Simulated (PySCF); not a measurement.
# C₄H₉OPSi: a tour of settings, part 2 of 2

PySCF 2.14.0. Atoms count from 0. Earlier steps stand in the parts before.

### 5 NMR shieldings: X3LYP/6-31G

Job settings and geometry (Å):

```
{"job": {"kind": "nmr", "xc": "X3LYP", "basis": "6-31G", "pop": false}, "charge": 0, "multiplicity": 1}
O     -1.928363    -1.311870    -1.009991
C     -2.169588    -0.388124    -0.282387
C     -1.251946     0.127651     0.775347
C     -0.203275    -0.918079     1.178896
Si     1.028745    -0.180818    -0.082041
P      2.981784     0.469529     0.812132
C     -0.343567     1.154204     0.052327
H     -3.100718     0.202415    -0.403140
H     -1.824021     0.554553     1.601131
H      0.095118    -0.804496     2.218867
H     -0.547360    -1.937232     1.028709
H      1.076377    -0.855574    -1.383404
H      3.434909     1.069810    -0.349015
H      3.624266    -0.719957     0.521857
H     -0.099958     1.991008     0.703676
H     -0.780003     1.555926    -0.859408
```

Method: GIAO X3LYP/6-31G NMR shielding, non-relativistic, gas phase.

Log:

```text
coarse grid: 14264 points
cycle   1  E = -863.4487769524  dE =  1.044e+00  |g| = 8.525e-01  |ddm| = 3.850e+00
cycle   2  E = -862.9126158356  dE =  5.362e-01  |g| = 1.816e+00  |ddm| = 3.315e+00
cycle   3  E = -863.6062781405  dE = -6.937e-01  |g| = 2.107e-01  |ddm| = 2.548e+00
cycle   4  E = -863.6170984362  dE = -1.082e-02  |g| = 7.945e-02  |ddm| = 3.734e-01
cycle   5  E = -863.6186290776  dE = -1.531e-03  |g| = 1.496e-02  |ddm| = 1.075e-01
cycle   6  E = -863.6186942062  dE = -6.513e-05  |g| = 4.092e-03  |ddm| = 2.495e-02
cycle   7  E = -863.6186984305  dE = -4.224e-06  |g| = 8.638e-04  |ddm| = 6.940e-03
final grid: 128240 points
cycle   8  E = -863.5412975495  dE = -7.627e-06  |g| = 5.449e-03  |ddm| = 1.792e-02
cycle   9  E = -863.5412832323  dE =  1.432e-05  |g| = 9.666e-03  |ddm| = 1.689e-02
cycle  10  E = -863.5413046505  dE = -2.142e-05  |g| = 1.654e-03  |ddm| = 1.148e-02
cycle  11  E = -863.5413052221  dE = -5.716e-07  |g| = 1.864e-04  |ddm| = 1.848e-03
cycle  12  E = -863.5413052327  dE = -1.059e-08  |g| = 4.567e-05  |ddm| = 3.642e-04
cycle  13  E = -863.5413052334  dE = -6.241e-10  |g| = 9.214e-06  |ddm| = 7.782e-05
converged SCF energy = -863.5413052334

GIAO shielding tensors (ppm)
atom      isotropic    diamagn.    paramagn.     s11        s22        s33       span
  0 O     -292.220     399.428    -691.648   -876.650   -393.806    393.796   1270.446
  1 C        1.694     251.205    -249.511    -97.102    -14.045    116.228    213.330
  2 C      149.160     250.870    -101.711    129.269    153.873    164.338     35.069
  3 C      181.160     250.563     -69.403    170.209    177.688    195.584     25.375
  4 Si     424.370     879.688    -455.318    383.043    430.707    459.361     76.318
  5 P      661.596     967.378    -305.781    604.953    651.531    728.304    123.351
  6 C      180.057     249.927     -69.870    165.056    175.710    199.404     34.349
  7 H       22.133      27.388      -5.255     18.545     21.421     26.432      7.887
  8 H       29.609      32.310      -2.700     25.226     27.630     35.971     10.744
  9 H       31.669      31.669      -0.000     28.032     29.905     37.070      9.038
 10 H       31.162      31.158       0.004     27.062     28.709     37.714     10.652
 11 H       27.823      30.076      -2.253     23.936     27.260     32.273      8.337
 12 H       32.429      31.595       0.834     27.064     29.135     41.088     14.024
 13 H       32.333      31.389       0.944     26.924     29.042     41.032     14.108
 14 H       31.432      31.783      -0.351     27.464     29.850     36.981      9.517
 15 H       31.927      31.467       0.460     28.052     29.554     38.175     10.123
```

Wall time 16 s (1 thread of Arm Neoverse N1, shared host); peak memory 0.57 GiB.

Key values: δ C1 195.4, C2 48.0, C3 16.5, O0 610.6, H7 11.01, H11 5.32 ppm (means over like atoms).

### 6 Indirect couplings: B97-D/6-31G*

Settings changed since step 5:

```diff
@@ -1,2 +1,2 @@
-{"job": {"kind": "nmr", "xc": "X3LYP", "basis": "6-31G", "pop": false}, "charge": 0, "multiplicity": 1}
+{"job": {"kind": "j", "xc": "B97-D", "basis": "6-31G*", "scf": {"guess": "atom", "damp": 0.3}}, "charge": 0, "multiplicity": 1}
 O     -1.928363    -1.311870    -1.009991
```

With the program's defaults for keys left out, this is: B97-D/6-31G* indirect spin-spin coupling, non-relativistic, gas phase.

Log:

```text
damping 0.30 in the first 6 cycles
final grid: 128240 points
cycle   1  E = -863.1926279146  dE =  1.715e+00  |g| = 1.319e+00  |ddm| = 4.201e+00
cycle   2  E = -863.2167258299  dE = -2.410e-02  |g| = 1.305e+00  |ddm| = 2.904e+00
cycle   3  E = -863.1501574890  dE =  6.657e-02  |g| = 1.466e+00  |ddm| = 2.856e+00
cycle   4  E = -862.6953526790  dE =  4.548e-01  |g| = 2.042e+00  |ddm| = 3.647e+00
cycle   5  E = -862.5372916733  dE =  1.581e-01  |g| = 2.244e+00  |ddm| = 4.015e+00
cycle   6  E = -853.0706887078  dE =  9.467e+00  |g| = 4.316e+00  |ddm| = 1.216e+01
cycle   7  E = -778.2258656090  dE =  7.484e+01  |g| = 1.692e+01  |ddm| = 1.938e+01
cycle   8  E = -844.8196369624  dE = -6.659e+01  |g| = 6.536e+00  |ddm| = 1.373e+01
cycle   9  E = -862.0650730145  dE = -1.725e+01  |g| = 2.650e+00  |ddm| = 1.230e+01
cycle  10  E = -861.1187616157  dE =  9.463e-01  |g| = 1.961e+00  |ddm| = 3.631e+00
cycle  11  E = -860.9782892124  dE =  1.405e-01  |g| = 2.122e+00  |ddm| = 6.865e+00
cycle  12  E = -863.5584698570  dE = -2.580e+00  |g| = 6.187e-01  |ddm| = 6.047e+00
cycle  13  E = -863.6236872422  dE = -6.522e-02  |g| = 2.807e-01  |ddm| = 7.899e-01
cycle  14  E = -863.6429022077  dE = -1.921e-02  |g| = 7.079e-02  |ddm| = 3.533e-01
cycle  15  E = -863.6441209917  dE = -1.219e-03  |g| = 2.515e-02  |ddm| = 1.131e-01
cycle  16  E = -863.6442900720  dE = -1.691e-04  |g| = 9.455e-03  |ddm| = 3.799e-02
cycle  17  E = -863.6443114593  dE = -2.139e-05  |g| = 4.666e-03  |ddm| = 1.164e-02
cycle  18  E = -863.6443185338  dE = -7.075e-06  |g| = 2.304e-03  |ddm| = 8.620e-03
cycle  19  E = -863.6443204553  dE = -1.921e-06  |g| = 5.973e-04  |ddm| = 5.237e-03
cycle  20  E = -863.6443205764  dE = -1.211e-07  |g| = 1.741e-04  |ddm| = 1.161e-03
cycle  21  E = -863.6443205848  dE = -8.365e-09  |g| = 5.643e-05  |ddm| = 2.867e-04
cycle  22  E = -863.6443205840  dE =  7.547e-10  |g| = 8.657e-05  |ddm| = 1.424e-04
cycle  23  E = -863.6443205857  dE = -1.727e-09  |g| = 4.071e-06  |ddm| = 8.357e-05
cycle  24  E = -863.6443205857  dE = -7.276e-12  |g| = 2.114e-06  |ddm| = 7.580e-06
converged SCF energy = -863.6443205857

Indirect spin-spin couplings (Hz)
  i      j    bonds     total        FC       PSO       DSO        SD
  0 O    1 C    1     12.040    -4.039    16.163    -0.084         -
  0 O    2 C    2     -0.084    -1.627     1.521     0.022         -
  0 O    3 C    3     -1.338    -1.503     0.180    -0.015         -
  0 O    4 Si   4      0.460     0.424     0.062     0.010    -0.036
  0 O    6 C    3     -1.831    -1.700    -0.142     0.011         -
  0 O    7 H    2     -1.427    -4.650     2.875     0.348         -
  0 O    8 H    3     -1.461    -2.311     0.556     0.293         -
  0 O    9 H    4     -0.260    -0.376    -0.075     0.191         -
  0 O   11 H    5     -1.200    -1.022    -0.024    -0.154         -
  0 O   14 H    4     -0.484    -0.512    -0.194     0.223         -
  0 O   15 H    4     -0.349    -0.162    -0.191     0.005         -
  1 C    2 C    1     50.757    52.302    -1.855     0.310         -
  1 C    3 C    2     -2.304    -2.216    -0.136     0.048         -
  1 C    4 Si   3     -0.821    -0.861     0.017    -0.007     0.031
  1 C    5 P    4      1.194     1.245     0.067    -0.081    -0.037
  1 C    6 C    2     -3.652    -3.709    -0.030     0.086         -
  1 C    7 H    1    159.907   159.876    -1.159     1.190         -
  1 C    8 H    2     -1.406    -1.073    -0.402     0.069         -
  1 C    9 H    3      6.068     6.169     0.213    -0.314         -
  1 C   10 H    3      4.943     4.987    -0.241     0.197         -
  1 C   11 H    4     -0.162    -0.120    -0.040    -0.002         -
  1 C   14 H    3      4.893     4.889     0.263    -0.259         -
  1 C   15 H    3      5.600     5.251    -0.090     0.439         -
  2 C    3 C    1     44.528    44.006     0.244     0.278         -
  2 C    4 Si   2      9.093     8.701     0.341    -0.049     0.100
  2 C    5 P    3      3.404     3.457    -0.038    -0.060     0.045
  2 C    6 C    1     35.874    35.082     0.516     0.276         -
  2 C    7 H    2     24.851    25.153    -0.254    -0.048         -
  2 C    8 H    1    147.274   145.671     0.387     1.216         -
  2 C    9 H    2     -1.975    -2.167     0.157     0.035         -
  2 C   10 H    2     -2.982    -3.256     0.255     0.018         -
  2 C   11 H    3      0.099     0.284    -0.013    -0.173         -
  2 C   12 H    4     -0.415    -0.247     0.071    -0.239         -
  2 C   13 H    4     -0.409    -0.230     0.073    -0.252         -
  2 C   14 H    2     -3.117    -3.332     0.172     0.043         -
  2 C   15 H    2     -1.938    -2.211     0.283    -0.010         -
  3 C    4 Si   1    -67.811   -66.360    -0.306    -0.119    -1.026
  3 C    5 P    2     11.133    11.150    -0.256    -0.014     0.253
  3 C    6 C    2     -3.098    -3.103    -0.052     0.057         -
  3 C    7 H    3      1.751     1.873     0.263    -0.385         -
  3 C    8 H    2     -1.922    -2.091     0.256    -0.086         -
  3 C    9 H    1    141.119   139.199     0.899     1.020         -
  3 C   10 H    1    140.248   138.533     0.672     1.044         -
  3 C   11 H    2      0.346     0.487     0.042    -0.184         -
  3 C   12 H    3      6.855     7.161     0.035    -0.341         -
  3 C   13 H    3      0.265     0.353    -0.026    -0.063         -
  3 C   14 H    3      0.410     0.448     0.087    -0.125         -
  3 C   15 H    3      7.335     7.524     0.194    -0.383         -
  4 Si   5 P    1     -0.931    -1.153     7.804    -0.086    -7.497
  4 Si   6 C    1    -64.868   -63.167    -0.450    -0.117    -1.133
  4 Si   8 H    3    -14.308   -14.716     0.053     0.275     0.081
  4 Si   9 H    2      5.390     5.590    -0.093     0.056    -0.164
  4 Si  10 H    2      7.487     7.848    -0.142     0.073    -0.291
  4 Si  11 H    1   -210.967  -211.068     1.304    -0.407    -0.795
  4 Si  12 H    2      7.360     7.343     0.110    -0.034    -0.058
  4 Si  13 H    2      7.204     7.188     0.114    -0.037    -0.061
  4 Si  14 H    2      4.348     4.567    -0.109     0.057    -0.166
  4 Si  15 H    2      6.615     6.964    -0.128     0.081    -0.301
  5 P    6 C    2      9.158     9.246    -0.234    -0.012     0.157
  5 P    7 H    5      0.449     0.562     0.201    -0.354     0.040
  5 P    8 H    4      3.234     3.357     0.147    -0.268    -0.002
  5 P    9 H    3      5.470     5.417     0.086     0.135    -0.168
  5 P   10 H    3      3.929     4.180     0.156    -0.350    -0.057
  5 P   11 H    2     -4.017    -3.097    -0.459    -0.397    -0.063
  5 P   12 H    1    210.632   203.934     4.586     0.474     1.638
  5 P   13 H    1    211.973   205.292     4.568     0.472     1.640
  5 P   14 H    3      5.448     5.396     0.089     0.142    -0.179
  5 P   15 H    3      3.190     3.431     0.155    -0.344    -0.052
  6 C    7 H    3      0.367     0.313     0.091    -0.037         -
  6 C    8 H    2     -4.238    -4.496     0.323    -0.066         -
  6 C    9 H    3      0.271     0.310     0.089    -0.129         -
  6 C   10 H    3      8.143     8.332     0.190    -0.379         -
  6 C   11 H    2     -0.223    -0.098     0.038    -0.163         -
  6 C   12 H    3      0.859     0.914    -0.033    -0.022         -
  6 C   13 H    3      7.115     7.418     0.038    -0.342         -
  6 C   14 H    1    141.444   139.694     0.753     0.997         -
  6 C   15 H    1    137.096   135.350     0.737     1.009         -
  7 H    8 H    3      0.792     0.726    -0.267     0.332         -
  7 H   10 H    4     -0.309     0.250     0.863    -1.422         -
  7 H   11 H    5     -0.422    -0.035     0.589    -0.976         -
  7 H   12 H    6     -0.325     0.045     0.365    -0.735         -
  7 H   13 H    6     -0.487     0.001     0.440    -0.928         -
  7 H   15 H    4      0.844     0.529    -0.499     0.813         -
  8 H    9 H    3      7.686     7.522    -0.289     0.454         -
  8 H   10 H    3      0.598     1.111     0.841    -1.355         -
  8 H   11 H    4      0.399     1.329     0.903    -1.833         -
  8 H   12 H    5     -0.688    -0.102     0.427    -1.013         -
  8 H   13 H    5     -0.853    -0.226     0.439    -1.066         -
  8 H   14 H    3     10.973    10.764    -0.305     0.513         -
  8 H   15 H    3      1.125     1.606     0.858    -1.340         -
  9 H   10 H    2    -16.474   -15.946     1.272    -1.801         -
  9 H   11 H    3      2.482     3.820     0.714    -2.051         -
  9 H   12 H    4     -1.154    -0.112     0.300    -1.341         -
  9 H   13 H    4     -0.263    -0.030    -0.065    -0.168         -
  9 H   14 H    4      0.225     0.223     0.022    -0.021         -
  9 H   15 H    4     -1.785    -1.004     1.160    -1.941         -
 10 H   11 H    3      2.038     2.152    -0.129     0.015         -
 10 H   12 H    4     -0.448     0.457     0.421    -1.326         -
 10 H   13 H    4     -0.402    -0.189     0.075    -0.289         -
 10 H   14 H    4     -1.817    -1.039     1.158    -1.936         -
 10 H   15 H    4      3.206     3.880     0.986    -1.660         -
 11 H   12 H    3      1.695     1.702    -0.171     0.164         -
 11 H   13 H    3      2.460     2.410    -0.190     0.240         -
 11 H   14 H    3      2.602     3.909     0.701    -2.008         -
 11 H   15 H    3      2.258     2.338    -0.140     0.061         -
 12 H   13 H    2    -16.507   -16.048     0.324    -0.784         -
 12 H   14 H    4     -0.250    -0.138    -0.123     0.010         -
 12 H   15 H    4     -0.339    -0.197     0.052    -0.194         -
 13 H   14 H    4     -1.082    -0.020     0.305    -1.366         -
 13 H   15 H    4     -0.450     0.438     0.403    -1.292         -
 14 H   15 H    2    -16.457   -15.925     1.265    -1.796         -
```

Run time: 68 s. Hardware: 1 thread of Arm Neoverse N1, shared host; peak memory 0.5 GiB.

This basis has no tight s functions, so the Fermi-contact terms are rough.

Key values: J(P5,H12) 211.3 Hz, J(Si4,H11) -211.0 Hz, J(C1,H7) 159.9 Hz (means over like pairs).

### 7 Run by run: NMR shifts

Shifts (ppm) of some atoms, chosen among heavy atoms and hydrogens apart, means over like atoms, with basis size and wall time:

| run | C1 | C2 | H11 | H12 | O0 | Si4 | P5 | functions | time |
| --- | --- | --- | --- | --- | --- | --- | --- | --- | --- |
| PBE0/MINI | 147.9 | 43.4 | 3.41 | -0.19 | 829.9 | -24.9 | -68.3 | 52 | 8.9 s |
| X3LYP/6-31G | 195.4 | 48.0 | 5.32 | 0.77 | 610.6 | 12.6 | -15.7 | 89 | 16 s |

### 8 Comparing the runs: spin-spin couplings

Couplings (Hz), each a mean over the pairs like the one named, with basis size and wall time:

| run | Si4–H11 | P5–H12 | C1–H7 | C2–H8 | C3–H9 | C3–H10 | C3–Si4 | functions | time |
| --- | --- | --- | --- | --- | --- | --- | --- | --- | --- |
| PBE0/pcseg-1 | -221.5 | 177.5 | 165.3 | 147.9 | 140.3 | 138.5 | -54.9 | 151 | 82 s |
| B97-D/6-31G* | -211.0 | 211.3 | 159.9 | 147.3 | 141.3 | 138.7 | -66.3 | 124 | 68 s |

### 9 Results

The summary covers parts 1 to 2.

| quantity | value |
| --- | --- |
| 13C shifts against TMS (PBE0/MINI, means over atoms taken as alike) | 147.9, 43.4, 19.0 ppm |
| 1H shifts against TMS (PBE0/MINI, means over atoms taken as alike) | 11.50, 3.72, 3.41, 2.14, 1.45, -0.19 ppm |
| 17O shifts against H2O (PBE0/MINI) | 829.9 ppm |
| 29Si shifts against TMS (PBE0/MINI) | -24.9 ppm |
| 31P shifts against PH3 (PBE0/MINI) | -68.3 ppm |
| largest coupling of the table (PBE0/pcseg-1) | 1J(Si,H) Si4–H11, -221.5 Hz |
| range of the shift of O0 | 610.6 to 829.9 ppm |
| range of J(Si4,H11), mean over like pairs | -221.5 to -211.0 Hz |
| property runs in this session | 5, of which 0 failed and 2 gave unsound results |

What this shows: Single values in the summary come from the first run of each kind that ended normally (PBE0/MINI; PBE0/pcseg-1), which need not be the best level. A minimal basis gives no usable values, so read them as a test of settings alone. At PBE0/MINI: The widest tensor belongs to O0: span 1884 ppm, with a paramagnetic part of -837 ppm. In the run at PBE0/pcseg-1, the largest coupling of the table is Si4–H11, -221.5 Hz, of which the Fermi-contact term gives -221.7 Hz. Couplings across rotatable bonds belong to this one conformer; where others are populated, the observed values are averages. In ppm, O0 moves most: its shift spreads over 219.3 ppm, from 610.6 (X3LYP/6-31G) to 829.9 (PBE0/MINI). A minimal basis is unusable for shieldings, so that end is no result. The coupling Si4–H11, as a mean over pairs of its kind, runs from -221.5 Hz (PBE0/pcseg-1) to -211.0 Hz (B97-D/6-31G*). Couplings from bases without tight functions are rough.
